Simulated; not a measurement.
# interstitial Ti in Si: molecular dynamics, part 2 of 3

The plan is to see whether the interstitial stays in its void or moves on. The start is relaxed first. Runs: 180 steps of 3 fs under a Langevin thermostat at 900 K; 250 steps of 3 fs under a Nosé-Hoover thermostat at 1260 K. The host cell (diamond) has 16 atoms; the extra atom is the last.

DFT PBE, plane waves, PAW, scalar-relativistic, no spin polarisation. Earlier steps stand in the parts before.

## Step 5: The log goes on: dynamics from the start

Output, continued (excerpt; [...] marks lines left out):

```text
md step    36: t =   108.00 fs  T =   866.7 K  F+E_penalty+E_count = -12668.44456397 eV  E_kin = 1.904488 eV  (7 SCF iters)
[...]
md step    58: t =   174.00 fs  T =   805.3 K  F+E_penalty+E_count = -12668.05754462 eV  E_kin = 1.769524 eV  (6 SCF iters)
[...]
md step    80: t =   240.00 fs  T =   914.7 K  F+E_penalty+E_count = -12667.88454777 eV  E_kin = 2.009958 eV  (7 SCF iters)
[...]
  atom   3  Si     0.10097928    -0.43276715     2.43231083
  atom   4  Si     0.72563791    -0.15734274    -0.14553070
  atom   5  Si    -1.10011077    -0.23180021    -0.73475931
  atom   6  Si     0.88498772     1.59877344     1.31717452
  atom   7  Si     0.08419321    -0.66935881     0.64673787
  atom   8  Si    -0.87061282     0.68149983    -1.08567179
[...]
--- MD trajectory: 180 steps, t = 0.0 → 540.0 fs ---
  final state: T = 1097.2 K   F+E_penalty+E_count = -12668.51831153 eV   E_kin = 2.411102 eV
```

Run time: 19 min. Hardware: 1 thread of Arm Neoverse V1, shared host; peak memory 0.67 GiB.

## Step 6: What the atoms did

One step in 7; energies are changes from step 0; msd is the mean square displacement from the start, the centre of mass held:

| time (fs) | T (K) | potential energy change (meV/atom) | msd Si (Å²) | msd Ti (Å²) |
| --- | --- | --- | --- | --- |
| 0.0 | 847 | 0.0 | 0.000 | 0.000 |
| 21.0 | 476 | 86.0 | 0.016 | 0.003 |
| 42.0 | 558 | 61.0 | 0.024 | 0.004 |
| 63.0 | 577 | 86.4 | 0.038 | 0.003 |
| 84.0 | 818 | 93.6 | 0.044 | 0.003 |
| 105.0 | 729 | 110.3 | 0.045 | 0.017 |
| 126.0 | 752 | 113.2 | 0.041 | 0.039 |
| 147.0 | 1006 | 96.4 | 0.049 | 0.047 |
| 168.0 | 846 | 116.8 | 0.080 | 0.011 |
| 189.0 | 840 | 120.1 | 0.090 | 0.005 |
| 210.0 | 942 | 101.7 | 0.071 | 0.007 |
| 231.0 | 837 | 102.5 | 0.063 | 0.006 |
| 252.0 | 1122 | 114.7 | 0.076 | 0.003 |
| 273.0 | 965 | 130.7 | 0.086 | 0.006 |
| 294.0 | 838 | 126.1 | 0.090 | 0.023 |
| 315.0 | 980 | 134.6 | 0.090 | 0.033 |
| 336.0 | 1215 | 147.3 | 0.100 | 0.030 |
| 357.0 | 1082 | 161.5 | 0.118 | 0.020 |
| 378.0 | 999 | 132.4 | 0.100 | 0.006 |
| 399.0 | 738 | 124.0 | 0.072 | 0.012 |
| 420.0 | 995 | 77.7 | 0.054 | 0.004 |
| 441.0 | 925 | 75.4 | 0.049 | 0.014 |
| 462.0 | 989 | 97.6 | 0.062 | 0.026 |
| 483.0 | 1091 | 143.5 | 0.075 | 0.019 |
| 504.0 | 1088 | 107.0 | 0.089 | 0.017 |
| 525.0 | 661 | 161.2 | 0.107 | 0.054 |
| 540.0 | 1097 | 100.4 | 0.103 | 0.023 |

time (fs), T (K) and a bar:
```
      0.0        847 ##############
     24.0        437 
     48.0        712 #########
     69.0        531 ###
     93.0        870 ##############
    117.0       1036 ####################
    141.0       1114 #######################
    165.0        789 ############
    189.0        840 #############
    210.0        942 #################
    234.0        852 ##############
    258.0       1337 ##############################
    282.0        920 ################
    306.0        865 ##############
    330.0       1133 #######################
    351.0        973 ##################
    375.0        987 ##################
    399.0        738 ##########
    423.0        859 ##############
    447.0        945 #################
    471.0        977 ##################
    492.0       1142 ########################
    516.0        871 ##############
    540.0       1097 ######################
```

Pair distribution over the second half of the run:

| r (Å) | g Si–Si | g Si–Ti |
| --- | --- | --- |
| 0.68 | 0.00 | 0.00 |
| 0.84 | 0.00 | 0.00 |
| 1.00 | 0.00 | 0.00 |
| 1.16 | 0.00 | 0.00 |
| 1.32 | 0.00 | 0.00 |
| 1.48 | 0.00 | 0.00 |
| 1.64 | 0.00 | 0.00 |
| 1.80 | 0.00 | 0.00 |
| 1.96 | 0.01 | 0.00 |
| 2.12 | 0.59 | 0.18 |
| 2.28 | 3.36 | 1.39 |
| 2.44 | 2.84 | 4.09 |
| 2.60 | 0.69 | 3.89 |
| 2.76 | 0.11 | 2.81 |
| 2.92 | 0.00 | 1.58 |
| 3.08 | 0.00 | 0.37 |

First peaks of g(r) that rise above 1 (not always the tallest), and, where a minimum follows, the mean number of second-named atoms round a first-named one up to the next minimum:

| pair | peak (Å) | height | minimum (Å) | neighbours |
| --- | --- | --- | --- | --- |
| Si–Si | 2.36 | 3.7 | - | - |
| Si–Ti | 2.52 | 4.6 | - | - |

Maxima of the velocity power spectrum (cm⁻¹, relative height; resolution about 120 cm⁻¹): 170 (56), 390 (100).

## Step 7: Frames from the trajectory

Positions (Å) and forces (eV/Å):

```xyz
17
Lattice="0.000 5.430 5.430 5.430 0.000 5.430 5.430 5.430 0.000" Properties=species:S:1:pos:R:3:forces:R:3 pbc="T T T" time_fs=90.0 T=960 dE=1.7430
Si    0.258   -0.172   -0.025   -3.218    2.083    1.309
Si    1.166    1.192    1.579    0.064    1.322    0.147
Si    2.622    2.466    0.182    0.340    0.722    0.432
Si    4.114    4.049    1.330   -0.498   -0.264   -1.069
Si    2.737    0.060    2.814    0.394   -0.744   -0.183
Si    4.134    1.415    4.096    0.072   -1.788    1.733
Si    5.289    2.608    2.660    0.797    1.127   -0.342
Si    6.787    3.888    4.101   -0.021   -0.027    0.128
Si   -0.125    2.875    2.950    1.036   -1.833   -0.241
Si    1.477    4.030    4.165    1.446   -1.092   -1.559
Si    2.610    5.342    2.558    0.309    0.600    0.528
Si    4.014    6.658    4.251    0.567   -0.754   -0.305
Si    2.881    2.783    5.537   -0.413   -0.738   -0.539
Si    4.264    4.149    6.806   -1.270    0.320    1.144
Si    5.600    5.186    5.401   -0.650    2.150   -0.542
Si    6.605    6.863    6.669    0.515   -0.887   -0.585
Ti    8.130    8.075    8.140    0.529   -0.197   -0.057
17
Lattice="0.000 5.430 5.430 5.430 0.000 5.430 5.430 5.430 0.000" Properties=species:S:1:pos:R:3:forces:R:3 pbc="T T T" time_fs=180.0 T=635 dE=2.3172
Si   -0.197   -0.069    0.135   -1.310    0.123   -0.557
Si    1.241    1.473    1.086   -0.433   -0.221    0.448
Si    2.653    2.709   -0.225   -0.088    0.751    1.383
Si    3.947    3.736    1.542   -0.820    1.989   -1.834
Si    2.603    0.028    2.262   -0.994    0.751    1.631
Si    4.120    1.172    3.630   -0.152   -0.102    2.122
Si    5.540    2.588    2.509    0.801   -0.614    0.900
Si    6.702    4.208    3.890    0.342   -0.369   -0.628
Si    0.162    2.740    2.759   -0.683   -0.366    0.278
Si    1.264    4.075    4.338   -1.284   -0.989    0.537
Si    2.672    5.079    3.042    1.593    2.223   -1.602
Si    4.145    6.720    4.239    0.923   -1.442   -0.496
Si    2.961    2.807    5.159    0.156   -1.455    0.687
Si    4.104    4.117    6.819    0.864   -1.543   -0.770
Si    5.493    5.237    5.556    0.698    1.444   -1.118
Si    6.966    6.575    6.728    0.455   -0.638   -0.768
Ti    8.216    8.010    8.101   -0.067    0.459   -0.213
17
Lattice="0.000 5.430 5.430 5.430 0.000 5.430 5.430 5.430 0.000" Properties=species:S:1:pos:R:3:forces:R:3 pbc="T T T" time_fs=270.0 T=1057 dE=2.1102
Si   -0.142   -0.050   -0.225   -0.909   -0.291    0.581
Si    1.185    1.243    1.171   -0.751   -0.742    1.572
Si    2.313    2.722   -0.022    0.819    1.286   -1.214
Si    3.660    4.223    1.220    1.428   -0.506   -0.111
Si    2.763    0.045    2.557   -2.475    2.221    1.593
Si    4.061    1.486    3.890    0.653   -1.744   -0.244
Si    5.273    2.533    2.294   -0.927    2.044   -0.122
Si    6.448    4.254    3.667   -0.603    0.028    1.070
Si   -0.184    2.459    2.782   -0.097   -0.411   -1.236
Si    1.104    3.796    4.052    1.603    0.968    0.630
Si    2.617    5.358    2.973   -0.426   -0.431   -0.108
Si    3.963    6.734    4.357    0.021   -0.617    0.319
Si    2.938    2.753    5.311   -2.646    0.303    0.452
Si    3.926    4.161    6.832    1.681   -2.229   -0.693
Si    5.394    5.228    5.639    0.785    0.658   -2.402
Si    6.790    6.592    6.732    1.082   -0.019   -0.524
Ti    7.959    8.112    8.136    0.762   -0.517    0.438
17
Lattice="0.000 5.430 5.430 5.430 0.000 5.430 5.430 5.430 0.000" Properties=species:S:1:pos:R:3:forces:R:3 pbc="T T T" time_fs=360.0 T=1216 dE=2.6560
Si   -0.267   -0.256   -0.508    0.814    0.556   -0.447
Si    1.277    1.107    0.663   -1.159   -0.058    1.741
Si    2.323    2.751   -0.458    0.451    1.013    0.490
Si    3.968    3.848    0.910   -0.091   -0.456    1.363
Si    2.794    0.226    2.259   -0.872    0.172    0.595
Si    3.885    1.550    3.954    2.770   -3.169   -2.457
Si    5.420    2.729    2.703   -0.435    0.223   -1.843
Si    6.590    4.568    3.664    0.593   -0.652   -0.489
Si    0.070    2.244    2.669   -0.211   -0.280   -1.445
Si    1.375    3.848    3.722   -0.677    0.989    0.051
Si    2.799    5.285    2.463   -0.066   -0.552   -0.284
Si    3.929    6.647    4.145    0.084   -0.246   -0.714
Si    2.668    2.636    5.218   -2.292    2.083    1.825
Si    3.942    3.907    6.766    1.910    0.287   -0.494
Si    5.214    5.149    5.375    0.411    0.740    0.079
Si    6.823    6.543    6.346   -1.115   -0.528    0.729
Ti    7.960    7.956    7.908   -0.115   -0.121    1.300
17
Lattice="0.000 5.430 5.430 5.430 0.000 5.430 5.430 5.430 0.000" Properties=species:S:1:pos:R:3:forces:R:3 pbc="T T T" time_fs=450.0 T=909 dE=1.3316
Si    0.056   -0.122   -0.534    0.654    0.147    0.584
Si    1.369    1.271    0.925   -0.438   -0.625    0.268
Si    2.584    2.881   -0.165    1.717   -0.229    0.725
Si    4.244    4.207    1.034   -1.063   -0.926    1.357
Si    2.810   -0.035    2.321    0.078   -0.093   -0.703
Si    4.085    1.287    3.758    0.377    0.037   -0.502
Si    5.542    2.634    2.463   -1.619    1.672    0.224
Si    6.858    4.108    3.839   -0.769    0.528   -1.145
Si   -0.019    2.619    2.334    0.250   -0.831   -1.674
Si    1.292    3.663    3.750    1.159    1.856    0.933
Si    2.736    5.313    2.701    0.372   -0.508   -0.976
Si    4.075    6.934    3.939    0.213   -0.744    0.747
Si    2.693    2.445    5.192    0.076    0.261   -0.296
Si    4.274    3.950    6.153   -0.460    0.051    0.666
Si    5.494    5.527    5.033   -0.055    0.003   -0.131
Si    6.661    6.604    6.663    1.292   -0.804   -0.217
Ti    8.315    8.140    7.789   -1.784    0.204    0.142
17
Lattice="0.000 5.430 5.430 5.430 0.000 5.430 5.430 5.430 0.000" Properties=species:S:1:pos:R:3:forces:R:3 pbc="T T T" time_fs=540.0 T=1097 dE=1.7073
Si    0.206   -0.133   -0.211   -1.449    0.182   -0.079
Si    1.525    1.308    0.968    0.526    0.736    0.825
Si    2.705    2.895   -0.381    0.101   -0.433    2.432
Si    3.883    4.350    1.149    0.726   -0.157   -0.145
Si    2.912   -0.127    2.316   -1.100   -0.232   -0.735
Si    4.274    1.054    3.630    0.885    1.599    1.317
Si    5.303    2.901    2.381    0.084   -0.669    0.647
Si    6.722    4.175    3.872   -0.871    0.681   -1.086
Si    0.417    2.843    2.503   -0.867   -0.935   -0.934
Si    1.653    3.938    4.082    0.560    0.170    0.142
Si    2.898    5.604    2.953   -0.047   -1.431   -0.711
Si    4.349    7.052    4.056    0.813    0.119   -0.554
Si    3.044    2.465    5.285   -0.643   -1.197   -0.781
Si    4.403    3.935    6.339    0.031   -0.005    1.213
Si    5.566    5.564    5.301   -0.061    0.039   -0.699
Si    6.735    6.555    6.916    0.013    0.595   -0.191
Ti    8.123    8.141    7.925    1.299    0.938   -0.662
```

Reading of run 1. Against a set 900 K the second half averages 960 K with a spread of 144 K (in equilibrium 17 atoms would scatter by about 178 K, over a far longer run). No atom gets farther than 0.64 Å from its start, with the drift of the whole removed, against a typical distance of 2.3 Å between sites at the start. The interstitial Ti17 strays up to 0.27 Å from where this run began and ends 0.17 Å from it (the host's drift taken out), so it has kept its site.

## Step 8: Run 2

250 steps of 3 fs under a Nosé-Hoover thermostat at 1260 K, starting from the last frame of an earlier run, with new velocities.

input.yaml reads:

```yaml
accuracy: low
crystal:
  lattice:
    - [0.0, 5.43, 5.43]
    - [5.43, 0.0, 5.43]
    - [5.43, 5.43, 0.0]
  atoms:
    - { symbol: Si, position: [-0.05067376, 0.01177723, 0.02623456] }
    - { symbol: Si, position: [0.06911882, 0.10910086, 0.17172498] }
    - { symbol: Si, position: [-0.01769115, -0.05254805, 0.55078225] }
    - { symbol: Si, position: [0.14885651, 0.06272962, 0.65231342] }
    - { symbol: Si, position: [-0.06658593, 0.49318542, 0.04318207] }
    - { symbol: Si, position: [0.03776876, 0.6307595, 0.15631815] }
    - { symbol: Si, position: [-0.00197322, 0.44040631, 0.53625728] }
    - { symbol: Si, position: [0.12198358, 0.59118062, 0.64681118] }
    - { symbol: Si, position: [0.45382756, 0.00705815, 0.06968873] }
    - { symbol: Si, position: [0.58625287, 0.1654316, 0.13899345] }
    - { symbol: Si, position: [0.52099596, 0.02282554, 0.51097705] }
    - { symbol: Si, position: [0.62233838, 0.12455662, 0.67635322] }
    - { symbol: Si, position: [0.43335192, 0.54003056, 0.02059428] }
    - { symbol: Si, position: [0.54066389, 0.62678598, 0.18402813] }
    - { symbol: Si, position: [0.48795149, 0.48827634, 0.53671674] }
    - { symbol: Si, position: [0.6202032, 0.65343091, 0.58698839] }
    - { symbol: Ti, position: [0.73138369, 0.72805527, 0.76793184] }
basis:
  ecutwfc: 420.0
kpoints:
  mp_grid: { grid: [2, 2, 2] }
hamiltonian:
  xc: pbe
  pseudopotentials: { kind: paw, paw: { folder: soft_1 } }
scf:
  occupations: { method: fermi_dirac, width: 0.02 }
  lower_state_search: "off"
md:
  timestep: 3.0
  n_steps: 250
  ensemble: nvt_nose_hoover
  temperature: 1260.0
  initial_velocities: maxwell_boltzmann
  seed: 467073
  nose_hoover: { tau: 100.0, chain_length: 3 }
```

On the command line:

```console
dft run input.yaml --threads 1 --pin off --max-ram 3072MiB --backend cpu --events-out ev --progress --plain --runs-dir out
```

What it wrote (excerpt; [...] marks lines left out):

```text
Warning: md: disabling space-group detection — thermal motion breaks the input geometry's symmetry, so no spatial operation reduces the k-mesh or symmetrises the density; time reversal is kept, so that k and −k are solved as one point where they differ and the mesh holds both, and exact [...]
Warning: RAYON_NUM_THREADS=1 ignored (pool sized by the plan → 1); use --threads N
[...]
Pseudopotentials: kind: paw
Pseudopotential: Si, paw, valence charge 4, recommended cutoff 420 eV (normal), <dir>
Pseudopotential: Ti, paw, valence charge 12, recommended cutoff 420 eV (normal), <dir>
Functional definition: PBE
[...]
md step    22: t =    66.00 fs  T =  1042.6 K  F+E_penalty+E_count = -12667.94500866 eV  E_kin = 2.156252 eV  conserved = -12665.90841727 eV  (6 SCF iters)
[...]
md step    33: t =    99.00 fs  T =   988.8 K  F+E_penalty+E_count = -12667.62694026 eV  E_kin = 2.044901 eV  conserved = -12665.90307967 eV  (6 SCF iters)
[...]
md step    42: t =   126.00 fs  T =  1103.8 K  F+E_penalty+E_count = -12667.53518787 eV  E_kin = 2.282904 eV  conserved = -12665.90173112 eV  (6 SCF iters)
md step    43: t =   129.00 fs  T =  1099.9 K  F+E_penalty+E_count = -12667.48497305 eV  E_kin = 2.274675 eV  conserved = -12665.89922008 eV  (6 SCF iters)
```

## Step 9: More of the same log: dynamics from the last frame of the run before

Output, continued (excerpt; [...] marks lines left out):

```text
md step    44: t =   132.00 fs  T =  1138.9 K  F+E_penalty+E_count = -12667.52823900 eV  E_kin = 2.355361 eV  conserved = -12665.90262786 eV  (6 SCF iters)
[...]
md step    61: t =   183.00 fs  T =  1302.9 K  F+E_penalty+E_count = -12667.13345087 eV  E_kin = 2.694522 eV  conserved = -12665.89318081 eV  (6 SCF iters)
[...]
  atom   5  Si    -0.22462938     0.35412906    -1.02022913
  atom   6  Si     0.02651618    -0.21173626     0.24916911
  atom   7  Si    -0.72961594    -1.16386038    -1.73388274
  atom   8  Si     1.59207814     0.49900202     0.19883627
[...]
--- Band table (eV; the first three rows and the last of 8) ---
[...]
--- MD trajectory: 250 steps, t = 0.0 → 750.0 fs ---
  final state: T = 1065.8 K   F+E_penalty+E_count = -12667.31144075 eV   E_kin = 2.204177 eV
  conserved energy: peak-to-peak 2.987e-2 eV (1.757e-3 eV/atom) over 750.0 fs
```

Run time: 25 min. Hardware: 1 thread of Arm Neoverse V1, shared host; peak memory 0.64 GiB.

(Continued in part 3 of 3.)
